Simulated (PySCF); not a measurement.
# C5H13B: NMR shifts and electronic excitations

Wanted: the NMR shifts and electronic excitations of C5H13B (`BCCCCC`), by calculation.

Programs: PySCF 2.14.0, with density-fitted response routines of our own. Each step states its level of theory. These are calculated values for one molecule in the gas phase, unless marked as measured. Atoms count from 0, in the outputs and in this text.

## Step 1: The molecule as given

19 atoms, charge 0, multiplicity 1; geometry from: GFN2-xTB, normal-mode sample at 600 K. It lies 1.26 eV above the xTB minimum.

Bonds of the start (Å): B0–C1 1.51, C1–C2 1.56, C2–C3 1.52, C3–C4 1.50, C4–C5 1.57, B0–H6 1.14, B0–H7 1.15, C1–H8 1.12, C1–H9 1.12, C2–H10 1.13, C2–H11 1.12, C3–H12 1.15, C3–H13 1.14, C4–H14 1.11, C4–H15 1.14, C5–H16 1.17, C5–H17 1.20, C5–H18 1.09.

## Step 2: NMR shieldings: PBE0/pcSseg-1

What the job is given:

```
{"job": {"kind": "nmr", "xc": "PBE0", "basis": "pcSseg-1"}, "charge": 0, "multiplicity": 1}
B     -3.521690    -0.097682    -0.250967
C     -2.112514     0.096448     0.259340
C     -0.772855    -0.186903    -0.496687
C      0.483153     0.067840     0.318697
C      1.749970    -0.185089    -0.447652
C      3.140123     0.249104     0.145026
H     -4.416240     0.433342     0.209080
H     -3.737941    -0.674651    -1.219800
H     -2.064712     1.157456     0.627954
H     -1.975224    -0.483833     1.208877
H     -0.751444     0.379343    -1.475232
H     -0.589041    -1.272101    -0.712520
H      0.576058     1.157165     0.660242
H      0.513511    -0.471407     1.324716
H      1.662719    -1.293865    -0.492339
H      1.511150     0.292755    -1.456003
H      3.323735     1.367153     0.447043
H      3.370726    -0.344861     1.160507
H      3.811395    -0.124701    -0.629832
```

Level: GIAO PBE0/pcSseg-1 NMR shielding, non-relativistic, gas phase.

Launch:

```sh
$ OMP_NUM_THREADS=1 python probes_run.py task.json out
```

This one command runs all jobs of the session in turn.

The log of the run:

```text
coarse grid: 14576 points
cycle   1  E = -222.7467115963  dE =  1.011e-01  |g| = 3.793e-01  |ddm| = 3.491e+00
cycle   2  E = -222.7425549343  dE =  4.157e-03  |g| = 4.156e-01  |ddm| = 7.573e-01
cycle   3  E = -222.7898740177  dE = -4.732e-02  |g| = 2.857e-02  |ddm| = 3.960e-01
cycle   4  E = -222.7900518135  dE = -1.778e-04  |g| = 1.422e-02  |ddm| = 4.573e-02
cycle   5  E = -222.7901071867  dE = -5.537e-05  |g| = 3.804e-03  |ddm| = 1.639e-02
cycle   6  E = -222.7901105281  dE = -3.341e-06  |g| = 9.709e-04  |ddm| = 3.435e-03
final grid: 137088 points
cycle   7  E = -222.8253984121  dE = -3.530e-05  |g| = 6.994e-03  |ddm| = 2.936e-02
cycle   8  E = -222.8253947866  dE =  3.626e-06  |g| = 8.025e-03  |ddm| = 1.356e-02
cycle   9  E = -222.8254120583  dE = -1.727e-05  |g| = 3.355e-04  |ddm| = 6.937e-03
cycle  10  E = -222.8254120906  dE = -3.228e-08  |g| = 9.940e-05  |ddm| = 4.957e-04
cycle  11  E = -222.8254120932  dE = -2.617e-09  |g| = 3.899e-05  |ddm| = 1.312e-04
cycle  12  E = -222.8254120936  dE = -3.638e-10  |g| = 8.036e-06  |ddm| = 3.640e-05
converged SCF energy = -222.8254120936

GIAO shielding tensors (ppm)
atom      isotropic    diamagn.    paramagn.     s11        s22        s33       span
  0 B       12.323     188.978    -176.655    -66.261    -29.826    133.057    199.318
  1 C      148.697     249.770    -101.073    122.911    149.706    173.475     50.563
  2 C      146.657     249.002    -102.345    120.226    151.986    167.759     47.532
  3 C      139.386     251.883    -112.498    119.484    136.696    161.978     42.494
  4 C      147.017     252.496    -105.479    128.036    151.122    161.892     33.855
  5 C      157.571     243.429     -85.858    140.421    157.820    174.474     34.053
  6 H       23.953      29.102      -5.149     16.356     27.042     28.462     12.106
  7 H       24.184      29.203      -5.019     16.334     27.723     28.495     12.162
  8 H       28.663      30.599      -1.936     23.716     28.081     34.191     10.474
  9 H       29.304      29.961      -0.657     24.476     28.756     34.679     10.203
 10 H       29.239      32.154      -2.915     24.781     29.313     33.623      8.841
 11 H       28.970      32.587      -3.617     24.968     28.760     33.182      8.215
 12 H       29.196      33.647      -4.451     24.848     30.030     32.711      7.863
 13 H       29.341      33.475      -4.134     25.618     29.438     32.968      7.350
 14 H       28.889      32.475      -3.585     24.295     29.514     32.858      8.564
 15 H       29.003      31.773      -2.770     23.390     30.849     32.769      9.378
 16 H       28.298      26.348       1.951     24.977     26.124     33.794      8.817
 17 H       28.097      26.153       1.944     24.424     26.287     33.581      9.157
 18 H       29.341      26.025       3.316     24.202     27.664     36.158     11.956
```

It took 34 s on 1 thread, shared host.

Shifts follow as δ = σ(reference) − σ, with reference shieldings (ppm) from runs at the same level and on the same kind of geometry: ¹H TMS 31.72, ¹³C TMS 186.9, ¹¹B BF3·OEt2 100.1. The references are single molecules in the gas phase. Each atom is listed at this fixed geometry, with no averaging over motion; a spectrum would average atoms that exchange fast.

```tsv
atoms	environment	σ (ppm)	δ (ppm)
C3	sp3 CH2	139.4	47.5
C2	sp3 CH2	146.7	40.3
C4	sp3 CH2	147.0	39.9
C1	sp3 CH2 bonded to B	148.7	38.2
C5	methyl carbon	157.6	29.4
H6	hydrogen on a boron bonded to C	23.95	7.76
H7	hydrogen on a boron bonded to C	24.18	7.53
H17	hydrogen on a methyl carbon	28.10	3.62
H16	hydrogen on a methyl carbon	28.30	3.42
H8	hydrogen on an sp3 CH2 bonded to B	28.66	3.05
H14	hydrogen on an sp3 CH2	28.89	2.83
H11	hydrogen on an sp3 CH2	28.97	2.75
H15	hydrogen on an sp3 CH2	29.00	2.71
H12	hydrogen on an sp3 CH2	29.20	2.52
H10	hydrogen on an sp3 CH2	29.24	2.48
H9	hydrogen on an sp3 CH2 bonded to B	29.30	2.41
H13	hydrogen on an sp3 CH2	29.34	2.38
H18	hydrogen on a methyl carbon	29.34	2.38
B0	boron bonded to C, 2 H	12.3	87.7
```

The run also stored atomic charges by several schemes (e):

```tsv
atoms	Mulliken	IAO	Hirshfeld	ESP fit
B0	0.24	0.07	0.16	0.51
C1	-0.46	-0.40	-0.13	-0.17
C2	-0.23	-0.23	-0.06	-0.18
C3	-0.28	-0.22	-0.07	0.46
C4	-0.29	-0.23	-0.06	0.01
C5	-0.30	-0.38	-0.10	-0.42
```

Mayer bond orders: B0–C1 1.03, C1–C2 1.02, C2–C3 1.01, C3–C4 1.00, C4–C5 1.04.

## Step 3: TDDFT and polarisability: PBE0/def2-SVPD

Settings changed since step 2:

```diff
@@ -1,2 +1,2 @@
-{"job": {"kind": "nmr", "xc": "PBE0", "basis": "pcSseg-1"}, "charge": 0, "multiplicity": 1}
+{"job": {"kind": "uv", "xc": "PBE0", "basis": "def2-SVPD", "nstates": 5, "ntriplets": 2}, "charge": 0, "multiplicity": 1}
 B     -3.521690    -0.097682    -0.250967
```

Level: TDDFT PBE0/def2-SVPD, vertical, gas phase, core orbitals frozen in the response.

The log of the run:

```text
coarse grid: 14576 points
cycle   1  E = -222.6331201174  dE =  4.827e-02  |g| = 3.650e-01  |ddm| = 5.431e+00
cycle   2  E = -222.6295174992  dE =  3.603e-03  |g| = 3.990e-01  |ddm| = 1.221e+00
cycle   3  E = -222.6741057520  dE = -4.459e-02  |g| = 2.803e-02  |ddm| = 5.460e-01
cycle   4  E = -222.6742803622  dE = -1.746e-04  |g| = 1.463e-02  |ddm| = 8.041e-02
cycle   5  E = -222.6743410225  dE = -6.066e-05  |g| = 3.754e-03  |ddm| = 3.132e-02
cycle   6  E = -222.6743443996  dE = -3.377e-06  |g| = 9.401e-04  |ddm| = 6.750e-03
final grid: 137088 points
cycle   7  E = -222.7088715339  dE = -4.356e-05  |g| = 6.747e-03  |ddm| = 1.496e-01
cycle   8  E = -222.7088681503  dE =  3.384e-06  |g| = 7.699e-03  |ddm| = 2.176e-02
cycle   9  E = -222.7088844559  dE = -1.631e-05  |g| = 3.214e-04  |ddm| = 1.029e-02
cycle  10  E = -222.7088844856  dE = -2.969e-08  |g| = 1.078e-04  |ddm| = 1.013e-03
cycle  11  E = -222.7088844889  dE = -3.312e-09  |g| = 4.215e-05  |ddm| = 2.888e-04
cycle  12  E = -222.7088844894  dE = -4.434e-10  |g| = 8.114e-06  |ddm| = 7.102e-05
converged SCF energy = -222.7088844894

Static polarisability (au): isotropic 81.332, principal 68.573 75.083 100.339

Singlet excitations
state   eV       nm        f      main configurations
  1   5.5745    222.4   0.00045   H-1->L 0.54, H->L 0.40
  2   6.1582    201.3   0.00542   H-2->L 0.79
  3   6.4426    192.4   0.00095   H->L 0.58, H-1->L 0.38
  4   7.0472    175.9   0.00293   H-3->L 0.55, H-4->L 0.28, H-2->L 0.08
  5   7.2396    171.3   0.05121   H-4->L 0.52, H-3->L 0.36

Triplet excitations (Tamm-Dancoff, eV): 4.8835 5.5915
```

Wall time 47 s (1 thread, shared host).

The orbitals next to the gap, with their largest atomic shares:

```tsv
orbital	eV	atoms
HOMO−3	-9.11	C4 24 %, C3 15 %, H15 15 %
HOMO−2	-8.85	C3 17 %, C2 16 %, C1 13 %
HOMO−1	-8.67	B0 18 %, C1 15 %, H7 12 %
HOMO	-8.44	C3 20 %, C2 13 %, H12 12 %
LUMO	-1.21	B0 54 %, C1 15 %, H7 11 %
LUMO+1	0.64	B0 27 %, C3 9 %, C2 8 %
LUMO+2	0.94	B0 23 %, C5 21 %, H17 8 %
```

With each of the 5 states as a Gaussian band of 0.4 eV half-width at 1/e, the absorption peaks at 200 nm (ε 250), 171 nm (ε 2,200) L/(mol cm). Beyond the last state computed it falls off for lack of states. The curve at chosen wavelengths:

```csv
nm,ε (L/mol/cm)
164,1208
167,1803
171,2170
174,1978
177,1518
181,855
184,504
188,273
191,225
194,228
198,247
201,247
204,228
208,183
211,143
214,107
218,69
221,50
224,36
228,24
231,18
235,12
238,8
241,6
245,3
248,2
```

Ground-state properties from the same run:

```tsv
property	computed
dipole moment (D)	0.78
polarisability (Å³)	12.05
HOMO–LUMO gap (eV)	7.23
−ε(HOMO) (eV)	8.44
```

## Step 4: What came out

```
                                   quantity                                                                             value
     ¹³C shifts against TMS (PBE0/pcSseg-1)                                                  47.5, 40.3, 39.9, 38.2, 29.4 ppm
      ¹H shifts against TMS (PBE0/pcSseg-1)  7.76, 7.53, 3.62, 3.42, 3.05, 2.83, 2.75, 2.71, 2.52, 2.48, 2.41, 2.38, 2.38 ppm
¹¹B shifts against BF3·OEt2 (PBE0/pcSseg-1)                                                                          87.7 ppm
            lowest singlet (PBE0/def2-SVPD)                                                       5.57 eV (222 nm), f = 0.000
                brightest of those computed                                                       state 5, 7.24 eV, f = 0.051
                             lowest triplet                                                                           4.88 eV
```

**Reading.** Shifts at one fixed geometry are not the observed spectrum, which averages over the motion. At PBE0/pcSseg-1: Shielding is most anisotropic at B0 (span 199 ppm, paramagnetic term -177 ppm). The lowest singlet, at 5.57 eV, is HOMO−1→LUMO 0.54, HOMO→LUMO 0.40 and is dark; the strongest absorption computed is state 5 at 7.24 eV. The lowest triplet lies 0.69 eV below the lowest singlet (triplets in Tamm-Dancoff, singlets in full TDDFT).
